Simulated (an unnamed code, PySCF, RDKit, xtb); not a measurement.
# Solving CH3BeN, step by step, part 3 of 3

Only the formula CH3BeN is given. Aim: find the structure of lowest free energy at 298.15 K, then its properties.

xtb, the unnamed code and PySCF; isolated molecules. The steps go on from the part before.

## Step 11: Free energies and the winner

Energies in kcal/mol from c867; G adds the thermal terms to the CCSD(T)/def2-TZVPP energy. The columns left of the relaxed level are at the tight-binding geometries.

| label | SMILES | spin | GFN2-xTB | HF/STO-3G | r2SCAN-D4/def2-SVP | B3LYP-D3(BJ)/def2-SVP | HF/def2-TZVPP | MP2/def2-TZVPP | CCSD(T)/def2-TZVPP | G | share at equilibrium | T1 |
| --- | --- | --- | --- | --- | --- | --- | --- | --- | --- | --- | --- | --- |
| c867 | [BeH][N]=C | singlet | 0.0 | 0.0 | 0.0 | 0.0 | 0.0 | 0.0 | 0.0 | 0.0 | 100.0 % | 0.013 |
| c095a | [BeH]1[CH][NH]1 ‡ | singlet | 13.5 | 3.2 | 14.0 | 15.8 | 14.5 | 13.6 | 13.0 | 13.5 | < 0.1 % | 0.013 |
| c002 | [BeH2][N][CH] ‡ | singlet | 10.2 | 23.3 | 32.0 | 26.8 | 23.3 | 20.5 | 21.6 | 18.2 | < 0.1 % | 0.012 |

‡ marks the bonded skeleton alone, with all bonds drawn single: no Lewis structure was assigned that passes a check against the bond lengths.

Lowest found: c867, `[BeH][N]=C`, a singlet of point group C2v. Bond lengths: C1–N3 1.250 Å, Be2–N3 1.485 Å, Be2–H4 1.325 Å, C1–H5 1.113 Å, C1–H6 1.113 Å. Angles: C1–N3–Be2 180.0°, N3–C1–H5 122.9°, N3–C1–H6 122.9°, N3–Be2–H4 180.0°, H5–C1–H6 114.3°.

```xyz
6

C    -1.0624    0.5012   -0.6306
Be    1.3187   -0.8225   -0.8758
N     0.0260   -0.1036   -0.7428
H     2.4718   -1.4638   -0.9945
H    -1.8968    0.1299    0.0056
H    -1.2795    1.4568   -1.1584
```

## Step 12: Density, orbitals and dipole (PBE0/def2-TZVPD)

Contents of input.yaml:

```yaml
basis:
  gaussian:
    orbitals: def2-TZVPD
crystal:
  periodic: [false, false, false]
  atoms:
    - {symbol: C, position_ang: [-1.062377, 0.501184, -0.630588]}
    - {symbol: Be, position_ang: [1.318659, -0.822455, -0.875836]}
    - {symbol: N, position_ang: [0.025973, -0.103586, -0.742803]}
    - {symbol: H, position_ang: [2.471824, -1.463771, -0.994528]}
    - {symbol: H, position_ang: [-1.896834, 0.129915, 0.005619]}
    - {symbol: H, position_ang: [-1.279521, 1.456794, -1.158382]}
hamiltonian:
  xc: pbe0
output:
  forces: true
  orbitals: {seedname: orbitals}
```

Run with:

```console
$ dft run input.yaml --threads 1 --pin off --max-ram 2610MiB --events-out events.jsonl --progress --plain --runs-dir runs
```

Standard output, cut to the lines that bear on the results:

```text
Warning: RAYON_NUM_THREADS=1 ignored (pool sized by the plan → 1); use --threads N
Functional definition: PBE0
  name "PBE0"
[...]
663 factors; their error is unknown
[...]
mean field -2973.81427581 eV, -109.2856589122 hartree, gradient 2.7e-5 eV, S^2 0.000000; 0 other end points of the search recorded, 0 dependent functions left out
[...]
reference -2973.81430975 eV, -109.2856601598 hartree; 10, 10 occupied and 113, 113 virtual orbitals, 663 factors
[...]
Atom 1 at     1.318659    -0.822455    -0.875836 Å, force    -0.302964     0.168425     0.031233 eV/Å
Atom 2 at     0.025973    -0.103586    -0.742803 Å, force    -0.455183     0.252756     0.046970 eV/Å
Atom 3 at     2.471824    -1.463771    -0.994528 Å, force     0.114867    -0.063796    -0.011856 eV/Å
Atom 4 at    -1.896834     0.129915     0.005619 Å, force     0.284613     0.072599    -0.181347 eV/Å
Atom 5 at    -1.279521     1.456794    -1.158382 Å, force     0.114044    -0.293986     0.140248 eV/Å
Dipole moment:    -0.370860     0.206108     0.038239 e Å
```

It took 7.5 s on 1 thread of AMD EPYC (Zen 3), shared host.

## Step 13: Frequencies after a tight-binding relaxation (GFN2-xTB)

Contents of start.xyz:

```xyz
6
c867
C     -1.062377     0.501184    -0.630588
Be     1.318659    -0.822455    -0.875836
N      0.025973    -0.103586    -0.742803
H      2.471824    -1.463771    -0.994528
H     -1.896834     0.129915     0.005619
H     -1.279521     1.456794    -1.158382
```

Run with:

```console
$ xtb start.xyz --gfn 2 --ohess tight
```

Standard output, cut to the lines that bear on the results:

```text
[...]
         ::                     SUMMARY                     ::
         :::::::::::::::::::::::::::::::::::::::::::::::::::::
         :: total energy              -7.252153197748 Eh    ::
         :: gradient norm              0.000176260366 Eh/a0 ::
         :: HOMO-LUMO gap              2.342313133579 eV    ::
         ::.................................................::
         :: SCC energy                -7.365986688178 Eh    ::
         :: -> isotropic ES           -0.029594969310 Eh    ::
         :: -> anisotropic ES          0.008878517986 Eh    ::
         :: -> anisotropic XC          0.005428421889 Eh    ::
         :: -> dispersion             -0.001841078566 Eh    ::
         :: repulsion energy           0.113833490429 Eh    ::
         :: add. restraining           0.000000000000 Eh    ::
         :: total charge               0.000000000000 e     ::
         :::::::::::::::::::::::::::::::::::::::::::::::::::::
[...]
          | TOTAL ENERGY               -7.252153197741 Eh   |
          | TOTAL ENTHALPY             -7.211748710506 Eh   |
          | TOTAL FREE ENERGY          -7.241508791010 Eh   |
          | GRADIENT NORM               0.000176136079 Eh/α |
[...]
```

## Step 14: Electronic excitations (TD-CAM-B3LYP/def2-SVPD)

An in-house driver calls PySCF's response routines at TD-CAM-B3LYP/def2-SVPD; it has no typed input.

Standard output:

```text
coarse grid: 5072 points
cycle   1  E = -109.1831618196  dE =  1.809e-01  |g| = 4.902e-01  |ddm| = 3.768e+00
cycle   2  E = -109.1182524177  dE =  6.491e-02  |g| = 7.561e-01  |ddm| = 9.713e-01
cycle   3  E = -109.2439632211  dE = -1.257e-01  |g| = 1.874e-02  |ddm| = 5.947e-01
cycle   4  E = -109.2441690044  dE = -2.058e-04  |g| = 1.124e-02  |ddm| = 6.697e-02
cycle   5  E = -109.2442017732  dE = -3.277e-05  |g| = 3.329e-03  |ddm| = 1.942e-02
cycle   6  E = -109.2442053106  dE = -3.537e-06  |g| = 8.771e-04  |ddm| = 4.961e-03
final grid: 49344 points
cycle   7  E = -109.2540830860  dE = -1.173e-05  |g| = 2.177e-03  |ddm| = 5.672e-02
cycle   8  E = -109.2540829080  dE =  1.780e-07  |g| = 2.608e-03  |ddm| = 5.513e-03
cycle   9  E = -109.2540844047  dE = -1.497e-06  |g| = 3.586e-04  |ddm| = 2.487e-03
cycle  10  E = -109.2540844321  dE = -2.735e-08  |g| = 1.433e-04  |ddm| = 5.997e-04
cycle  11  E = -109.2540844378  dE = -5.761e-09  |g| = 1.089e-05  |ddm| = 2.103e-04
cycle  12  E = -109.2540844380  dE = -1.121e-10  |g| = 3.654e-06  |ddm| = 3.448e-05
converged SCF energy = -109.2540844380

Static polarisability (au): isotropic 38.892, principal 26.984 32.435 57.258

Singlet excitations
state   eV       nm        f      main configurations
  1   3.0304    409.1   0.00000   H->L 0.95
  2   6.1748    200.8   0.00000   H->L+2 0.82, H->L+7 0.13
  3   6.1830    200.5   0.00483   H->L+3 0.88, H->L+4 0.10
  4   6.3367    195.7   0.18597   H->L+1 0.94
  5   6.5794    188.4   0.06569   H-1->L 0.97
  6   7.2785    170.3   0.08423   H->L+5 0.70, H->L+4 0.23
  7   7.7181    160.6   0.21628   H-2->L 0.84, H->L+6 0.10
  8   7.9430    156.1   0.00654   H->L+4 0.64, H->L+5 0.22

Triplet excitations (Tamm-Dancoff, eV): 2.6085 4.8666 5.4151
```

The roots found:

| excited state | energy (eV) | strength |
| --- | --- | --- |
| 1 | 3.030 | 0.0000 |
| 2 | 6.175 | 0.0000 |
| 3 | 6.183 | 0.0048 |
| 4 | 6.337 | 0.1860 |
| 5 | 6.579 | 0.0657 |
| 6 | 7.279 | 0.0842 |
| 7 | 7.718 | 0.2163 |
| 8 | 7.943 | 0.0065 |

## Step 15: NMR shieldings (GIAO PBE0/pcSseg-1)

An in-house driver calls PySCF's response routines at GIAO PBE0/pcSseg-1; it has no typed input.

Standard output:

```text
coarse grid: 5072 points
cycle   1  E = -109.1735006045  dE =  1.579e-01  |g| = 4.574e-01  |ddm| = 2.080e+00
cycle   2  E = -109.0425151392  dE =  1.310e-01  |g| = 8.830e-01  |ddm| = 8.768e-01
cycle   3  E = -109.2235056614  dE = -1.810e-01  |g| = 3.517e-02  |ddm| = 6.031e-01
cycle   4  E = -109.2237001300  dE = -1.945e-04  |g| = 2.435e-02  |ddm| = 4.119e-02
cycle   5  E = -109.2238509110  dE = -1.508e-04  |g| = 3.408e-03  |ddm| = 1.749e-02
cycle   6  E = -109.2238542799  dE = -3.369e-06  |g| = 6.601e-04  |ddm| = 3.126e-03
final grid: 49344 points
cycle   7  E = -109.2305380158  dE = -1.215e-05  |g| = 5.319e-03  |ddm| = 1.332e-02
cycle   8  E = -109.2305313433  dE =  6.673e-06  |g| = 7.737e-03  |ddm| = 8.528e-03
cycle   9  E = -109.2305448988  dE = -1.356e-05  |g| = 1.152e-03  |ddm| = 5.027e-03
cycle  10  E = -109.2305452130  dE = -3.142e-07  |g| = 1.864e-04  |ddm| = 7.663e-04
cycle  11  E = -109.2305452206  dE = -7.591e-09  |g| = 2.488e-05  |ddm| = 1.147e-04
cycle  12  E = -109.2305452207  dE = -1.428e-10  |g| = 2.518e-06  |ddm| = 2.209e-05
converged SCF energy = -109.2305452207

GIAO shielding tensors (ppm)
atom      isotropic    diamagn.    paramagn.     s11        s22        s33       span
  0 C        4.378     253.532    -249.155    -69.762    -40.011    122.906    192.669
  1 Be      84.838     149.116     -64.279     77.733     78.009     98.771     21.038
  2 N     -220.679     326.067    -546.746   -650.960   -194.161    183.084    834.045
  3 H       26.383      28.465      -2.082     25.884     26.448     26.817      0.933
  4 H       21.705      28.796      -7.091     21.058     21.079     22.978      1.920
  5 H       21.705      27.528      -5.822     21.059     21.080     22.978      1.919
```

Isotropic shieldings (absolute, not shifts):

| atoms | shielding (ppm) |
| --- | --- |
| C1 | 4.4 |
| Be2 | 84.8 |
| N3 | -220.7 |
| H4 | 26.38 |
| H5 | 21.71 |
| H6 | 21.71 |

## Step 16: The cation at the same geometry (PBE0/def2-TZVPD)

Changes to input.yaml since step 12:

```diff
@@ -1,4 +1 @@
-basis:
-  gaussian:
-    orbitals: def2-TZVPD
 crystal:
@@ -12,6 +9,6 @@
     - {symbol: H, position_ang: [-1.279521, 1.456794, -1.158382]}
-hamiltonian:
-  xc: pbe0
-output:
-  forces: true
-  orbitals: {seedname: orbitals}
+basis:
+  gaussian: {orbitals: def2-TZVPD}
+total_charge: 1
+magnetization: {spin_polarized: true, initial_magnetization: 1}
+hamiltonian: {xc: {name: PBE0}}
```

Run with:

```console
$ dft run input.yaml --threads 1 --pin off --max-ram 2610MiB --events-out events.jsonl --progress --plain --runs-dir runs
```

Standard output, cut to the lines that bear on the results:

```text
Warning: RAYON_NUM_THREADS=1 ignored (pool sized by the plan → 1); use --threads N
[... 2 set-up lines as earlier in the session ...]
[...]
663 factors; their error is unknown
[...]
mean field -2964.74412037 eV, -108.9523368477 hartree, gradient 5.4e-5 eV, S^2 0.760208; 0 other end points of the search recorded, 0 dependent functions left out
reference -2964.74415055 eV, -108.9523379568 hartree; 10, 9 occupied and 113, 114 virtual orbitals, 663 factors
Total energy: -2964.74415055 eV, -108.9523379568 hartree
```

Run time: 10 s. Hardware: 1 thread of AMD EPYC (Zen 3), shared host.

Difference from the parent: 9.07 eV.

## Step 17: The anion at the same geometry (PBE0/def2-TZVPD)

Changes to input.yaml since step 16:

```diff
@@ -10,5 +10,11 @@
 basis:
-  gaussian: {orbitals: def2-TZVPD}
-total_charge: 1
-magnetization: {spin_polarized: true, initial_magnetization: 1}
-hamiltonian: {xc: {name: PBE0}}
+  gaussian:
+    orbitals: def2-TZVPD
+scf:
+  lower_state_search: off
+magnetization:
+  spin_polarized: true
+  initial_magnetization: 1
+hamiltonian:
+  xc: pbe0
+total_charge: -1
```

Run with:

```console
$ dft run input.yaml --threads 1 --pin off --max-ram 2610MiB --events-out events.jsonl --progress --plain --runs-dir runs
```

Standard output, cut to the lines that bear on the results:

```text
Warning: RAYON_NUM_THREADS=1 ignored (pool sized by the plan → 1); use --threads N
[... 2 set-up lines as earlier in the session ...]
[...]
663 factors; their error is unknown
[...]
mean field -2973.59782784 eV, -109.2777045961 hartree, gradient 9.1e-6 eV, S^2 0.758946; 0 other end points of the search recorded, 0 dependent functions left out
reference -2973.59787093 eV, -109.2777061795 hartree; 11, 10 occupied and 112, 113 virtual orbitals, 663 factors
Total energy: -2973.59787093 eV, -109.2777061795 hartree
Checks for a lower state left out: stability, starts, cluster_reference, orbital_swaps, neighbouring_geometries, increment
```

Run time: 6.9 s. Hardware: 1 thread of AMD EPYC (Zen 3), shared host.

Parent less the species with the added electron: -0.22 eV. The extra electron isn't bound at this geometry, so the number measures the basis, not the molecule.

## Step 18: The triplet at the same geometry (PBE0/def2-TZVPD)

Contents of input.yaml:

```yaml
crystal:
  periodic: [false, false, false]
  atoms:
    - {symbol: C, position_ang: [-1.062377, 0.501184, -0.630588]}
    - {symbol: Be, position_ang: [1.318659, -0.822455, -0.875836]}
    - {symbol: "N", position_ang: [0.025973, -0.103586, -0.742803]}
    - {symbol: H, position_ang: [2.471824, -1.463771, -0.994528]}
    - {symbol: H, position_ang: [-1.896834, 0.129915, 0.005619]}
    - {symbol: H, position_ang: [-1.279521, 1.456794, -1.158382]}
basis:
  gaussian:
    orbitals: def2-TZVPD
magnetization:
  spin_polarized: true
  initial_magnetization: 2
hamiltonian:
  xc: pbe0
```

Run with:

```console
$ dft run input.yaml --threads 1 --pin off --max-ram 2610MiB --events-out events.jsonl --progress --plain --runs-dir runs
```

Standard output, cut to the lines that bear on the results:

```text
Warning: RAYON_NUM_THREADS=1 ignored (pool sized by the plan → 1); use --threads N
[... 2 set-up lines as earlier in the session ...]
[...]
663 factors; their error is unknown
[...]
mean field -2971.36003538 eV, -109.1954672402 hartree, gradient 7.8e-5 eV, S^2 2.006106; 0 other end points of the search recorded, 0 dependent functions left out
reference -2971.36006890 eV, -109.1954684719 hartree; 11, 9 occupied and 112, 114 virtual orbitals, 663 factors
Total energy: -2971.36006890 eV, -109.1954684719 hartree
```

Run time: 9.3 s. Hardware: 1 thread of AMD EPYC (Zen 3), shared host.

It lies 2.45 eV above the singlet.

## Step 19: Stability of the closed-shell solution (PBE0/def2-SVP)

Contents of run.py:

```python
from pyscf import gto, dft

molecule = gto.M(
    atom='''
C   -1.062377   0.501184  -0.630588
Be   1.318659  -0.822455  -0.875836
N    0.025973  -0.103586  -0.742803
H    2.471824  -1.463771  -0.994528
H   -1.896834   0.129915   0.005619
H   -1.279521   1.456794  -1.158382
''',
    max_memory=1860,
    basis='def2-svp',
    charge=0,
    verbose=3,
)

mf = dft.RKS(molecule)
mf.xc = 'pbe0'
mf = mf.density_fit(auxbasis='def2-universal-jkfit')
mf.max_cycle = 100
mf.grids.level = 3
mf.kernel()
if not mf.converged:
    mf = mf.newton().run(mf.mo_coeff, mf.mo_occ)

energy = mf.e_tot
print(f'total energy: {energy:.8f} hartree')
mo_i, mo_e, stable_i, stable_e = mf.stability(internal=True, external=True, return_status=True)
print('stable: internal', stable_i, 'external', stable_e)
```

Run with:

```console
$ OMP_NUM_THREADS=1 python run.py
```

Standard output:

```text
converged SCF energy = -109.162250199273
total energy: -109.16225020 hartree
<class 'pyscf.df.df_jk.DFRKS'> wavefunction is stable in the internal stability analysis
<class 'pyscf.df.df_jk.DFRKS'> wavefunction is stable in the real -> complex stability analysis
<class 'pyscf.df.df_jk.DFRKS'> wavefunction is stable in the RHF/RKS -> UHF/UKS stability analysis
stable: internal True external True
```

## Step 20: Summary of results

The summary covers parts 1 to 3.

| quantity | value |
| --- | --- |
| lowest structure found | [BeH][N]=C, singlet, C2v |
| next finalist | [BeH]1[CH][NH]1 ‡, singlet, 13.5 kcal/mol higher in G |
| share at equilibrium, among the finalists | 100.0 % |
| funnel | 20 starts, 13 minima at GFN2-xTB, 8 screening runs, 3 relaxed, 3 ranked |
| harmonic wavenumbers, lowest and highest (B3LYP-D3(BJ)/def2-SVP) | 153 and 2987 cm⁻¹ |
| rotational constants, same geometry | 9.566, 0.3159, 0.3058 cm⁻¹ |
| dipole moment (PBE0/def2-TZVPD) | 2.05 D |
| HOMO energy (PBE0/def2-TZVPD) | -6.76 eV |
| LUMO energy (PBE0/def2-TZVPD) | -1.65 eV |
| HOMO–LUMO gap (PBE0/def2-TZVPD) | 5.11 eV |
| lowest excitation (TD-CAM-B3LYP/def2-SVPD) | 3.03 eV (f = 0.000) |
| strongest of the states computed, same level | 7.72 eV (f = 0.216) |
| lowest triplet excitation, same level, Tamm-Dancoff | 2.61 eV |
| vertical ionisation energy | 9.07 eV |
| vertical electron affinity | -0.22 eV (unbound: the value depends on the basis) |
| vertical triplet less singlet | +2.45 eV |

What this shows: The search ends on `[BeH][N]=C`. Among the finalists first place is clear (13.5 kcal/mol); structures outside the list aren't covered. GFN2-xTB, HF/STO-3G, r2SCAN-D4/def2-SVP, B3LYP-D3(BJ)/def2-SVP, HF/def2-TZVPP and MP2/def2-TZVPP already put its bonding pattern lowest among the structures in one piece. Lowest found is not proven lowest: the search is finite, and each finalist counts with one conformer. Patterns outside the rules of the enumeration were met only by chance.

‡ marks the bonded skeleton alone, with all bonds drawn single: no Lewis structure was assigned that passes a check against the bond lengths.
